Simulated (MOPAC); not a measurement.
# SbH2Cl (SMILES [Cl][SbH2]): PM7

Aim: the vertical ionisation energy of SbH2Cl at PM7, from 2 runs. 

The calculation is run with MOPAC 23.2.5.

10 further runs of the same task are left out: 10 set aside as unsound or not needed.

### Step 1. The system as given

The species is SbH2Cl (4 atoms), meant as a singlet with charge 0. As SMILES, `[Cl][SbH2]`. Geometry: optimised at PM7.

Bond lengths: Cl1–Sb2 2.322 Å, Sb2–H3 1.756 Å, Sb2–H4 1.756 Å. Angles: Cl1–Sb2–H3 95.8°, Cl1–Sb2–H4 95.8°, H3–Sb2–H4 91.9°.

### Step 2. The harmonic vibrations at PM7

Input file input.mop:

```
PM7 FORCE THERMO CHARGE=0 AUX(PRECISION=9) THREADS=1
frequencies of ClH2Sb

Cl    -1.755358 1     0.277703 1    -0.636798 1
Sb     0.499199 1    -0.273449 1    -0.561501 1
H      0.398251 1    -1.229943 1     0.907109 1
H      1.000879 1     1.152371 1     0.331482 1
```

Launch:

```sh
$ mopac input.mop
```

input.out, shortened:

```text
MOPAC v23.2.5
PM7 CALCULATION RESULTS
[...]
           Empirical Formula: H2 Cl Sb  =     4 atoms
      MOLECULAR POINT GROUP   :   Cs
[...]
 DIPOLE           X         Y         Z       TOTAL
 POINT-CHG.     2.999    -0.142     0.149     3.006
 HYBRID        -0.040     0.014    -0.015     0.045
 SUM            2.958    -0.129     0.134     2.964
          GRADIENT NORM =   0.02996
[...]
          ZERO POINT ENERGY       9.371 KCAL/MOL
[...]
 FREQUENCY           369.28         Cl1 -- Sb2         +85.6% (100.4%)    100.0%
[...]
 FREQUENCY           571.09         Sb2 -- H 3         +49.9% ( 71.2%)      0.6%
[...]
 FREQUENCY           602.46         Sb2 -- H 4         +49.5% ( 66.6%)      0.4%
[...]
 FREQUENCY           942.89         Sb2 -- H 4         +50.0% ( 50.5%)      0.8%
[...]
 FREQUENCY          2031.90         Sb2 -- H 4         +50.0% ( 70.8%)     99.5%
[...]
 FREQUENCY          2037.25         Sb2 -- H 3         +50.0% ( 70.6%)     99.3%
[...]
   TEMP. (K)   PARTITION FUNCTION   H.O.F.    ENTHALPY  HEAT CAPACITY ENTROPY
                                   KCAL/MOL   CAL/MOLE    CAL/K/MOL  CAL/K/MOL
 298.00  VIB.     0.1372D+01                   452.7878     4.1183     2.1483
         ROT.     0.2866D+05                   888.2803     2.9808    23.3760
         INT.     0.3933D+05                  1341.0681     7.0991    25.5243
         TRA.     0.1942D+28                  1480.4672     4.9680    41.1022
         TOT.                        3.913    2821.5353    12.0671    66.6264
 200.00  VIB.     0.1109D+01                   132.9360     2.3152     0.8707
         ROT.     0.1576D+05                   596.1613     2.9808    22.1873
[...]
           FORCE CONSTANT IN CARTESIAN COORDINATES (Millidynes/A)
    ATOM   CHEMICAL       X               Y               Z
   NUMBER   SYMBOL  FORCE CONSTANT  FORCE CONSTANT  FORCE CONSTANT
      1      Cl        2.342662        0.113849        0.113859
      2      Sb        2.353357        2.816399        2.831120
      3       H        0.221853        2.414679        0.260652
      4       H        0.221848        0.266173        2.409162
[...]
 * JOB ENDED NORMALLY *
[...]
```

Run time: 0.08 s. Hardware: 1 thread of Arm Neoverse N1, shared host.

### Step 3. The doublet cation: a single-point energy at PM7

Input file clh2sb.mop:

```
PM7 DOUBLET 1SCF DISP CHARGE=1 AUX(PRECISION=9) THREADS=1
energy of ClH2Sb

Cl    -1.755358 1     0.277703 1    -0.636798 1
Sb     0.499199 1    -0.273449 1    -0.561501 1
H      0.398251 1    -1.229943 1     0.907109 1
H      1.000879 1     1.152371 1     0.331482 1
```

Launch:

```sh
$ mopac clh2sb.mop
```

clh2sb.out, shortened:

```text
MOPAC v23.2.5
PM7 CALCULATION RESULTS
[...]
           Empirical Formula: H2 Cl Sb  =     4 atoms
      MOLECULAR POINT GROUP   :   Cs
[...]
     SCF FIELD WAS ACHIEVED
[...]
                              SUM =        240.32321 KCAL/MOL = FINAL HEAT OF FORMATION
          TOTAL ENERGY            =       -406.09085 EV
          ELECTRONIC ENERGY       =       -742.38145 EV
          CORE-CORE REPULSION     =        336.29060 EV
          COSMO AREA              =        103.28 SQUARE ANGSTROMS
          COSMO VOLUME            =         91.76 CUBIC ANGSTROMS
          IONIZATION POTENTIAL    =         16.305677 EV
          ALPHA SOMO LUMO (EV)    =        -16.306 -6.594
          BETA  SOMO LUMO (EV)    =        -17.050-10.142
          NO. OF ALPHA ELECTRONS  =          7
          NO. OF BETA  ELECTRONS  =          6
          MOLECULAR WEIGHT        =        159.2188         POINT GROUP:  Cs
[...]
                             CARTESIAN COORDINATES
   1   Cl       -1.755358000     0.277703000    -0.636798000
   2   Sb        0.499199000    -0.273449000    -0.561501000
   3    H        0.398251000    -1.229943000     0.907109000
   4    H        1.000879000     1.152371000     0.331482000
           Empirical Formula: H2 Cl Sb  =     4 atoms
      MOLECULAR POINT GROUP   :   Cs
[...]
              NET ATOMIC CHARGES AND DIPOLE CONTRIBUTIONS
  ATOM NO.   TYPE          CHARGE      No. of ELECS.   s-Pop       p-Pop       d-Pop
    1         Cl          -0.025051        7.0251     1.98052     5.04133     0.00320
    2         Sb           0.903439        4.0966     1.82978     2.10186     0.16492
    3          H           0.060775        0.9392     0.93922
    4          H           0.060837        0.9392     0.93916
 DIPOLE           X         Y         Z       TOTAL
 POINT-CHG.     2.788    -0.533     0.707     2.925
 HYBRID         0.723    -0.449    -1.102     1.392
 SUM            3.511    -0.981    -0.394     3.667
[...]
                    (S**2)  =    0.758618
[...]
 * JOB ENDED NORMALLY *
[...]
```

It took 0.04 s on 1 thread of Arm Neoverse N1, shared host.

### Step 4. Outcome

Level: PM7.

| quantity | value |
| --- | --- |
| run 2, PM7: heat of formation | 3.9 kcal/mol |
| run 2, PM7: lowest harmonic wavenumber | 369 cm⁻¹ |
| run 2, PM7: highest harmonic wavenumber | 2037 cm⁻¹ |
| run 2, PM7: zero-point energy | 39.2 kJ/mol |
| doublet cation: total energy | -14.92356 Eh |
| doublet cation: HOMO energy (over α and β) | -16.31 eV |
| doublet cation: dispersion energy | -0.12 kJ/mol |
| doublet cation: heat of formation | 240.3 kcal/mol |
| doublet cation: ⟨S²⟩ | 0.759 |
| vertical ionisation energy (to the doublet cation) | 10.252 eV |

**Reading.** The vertical ionisation energy comes to 10.25 eV (236 kcal/mol). All 6 modes (run 2, PM7) are real, so the shape is a minimum at this level.
